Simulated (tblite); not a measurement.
# C5H11AlN2Si: the cost of one run

Computed with tblite 0.8.0 and PySCF 2.14.0, with density-fitted response routines of our own, on a single molecule in the gas phase. Atoms are numbered from 0 throughout.

**1. Starting geometry**

20 atoms, charge 0, multiplicity 1; geometry from: force field or distance geometry start.

Bonds of the start (Å): C0–C1 1.36, C1–C2 1.46, C2–N3 1.44, N3–C4 1.29, C4–Al5 1.97, Al5–N6 1.86, N6–C7 1.16, C7–Si8 1.83, C0–H9 1.10, C0–H10 1.09, C1–H11 1.08, C2–H12 1.11, C2–H13 1.12, C4–H14 1.09, Al5–H15 1.57, Al5–H16 1.62, Si8–H17 1.48, Si8–H18 1.48, Si8–H19 1.49.

**2. Optimising the geometry with GFN2-xTB**

The job: settings as JSON, then the geometry in Å.

```
{"job": {"kind": "relax", "xc": "GFN2-xTB", "basis": "xTB"}, "charge": 0, "multiplicity": 1}
C      4.654100    -0.845300    -0.799900
C      3.335100    -1.073500    -0.564300
C      2.720400    -0.374600     0.566700
N      1.610200     0.474000     0.207800
C      0.393800     0.179900     0.523900
Al    -1.044500     1.415200    -0.019200
N     -2.679900     0.528500    -0.030200
C     -3.709000    -0.016500    -0.013300
Si    -5.340700    -0.852200    -0.007900
H      5.188600    -0.135400    -0.154300
H      5.159100    -1.348900    -1.626300
H      2.851100    -1.785200    -1.213500
H      2.499300    -1.096600     1.380800
H      3.489500     0.325300     0.991600
H      0.167200    -0.737100     1.068000
H     -0.732300     2.130000    -1.387400
H     -1.136700     2.537500     1.150100
H     -5.522800    -1.638800    -1.244900
H     -5.469200    -1.718500     1.190800
H     -6.438500     0.158900    -0.021400
```

Command:

```sh
> OMP_NUM_THREADS=1 python probes_run.py task.json out
```

One launch serves the whole session: the jobs run in the order shown.

Q: Estimate the wall time and peak memory of this first job on 1 thread of Arm Neoverse N1, shared host.

About 2.8 s, with a peak of 0.18 GiB.
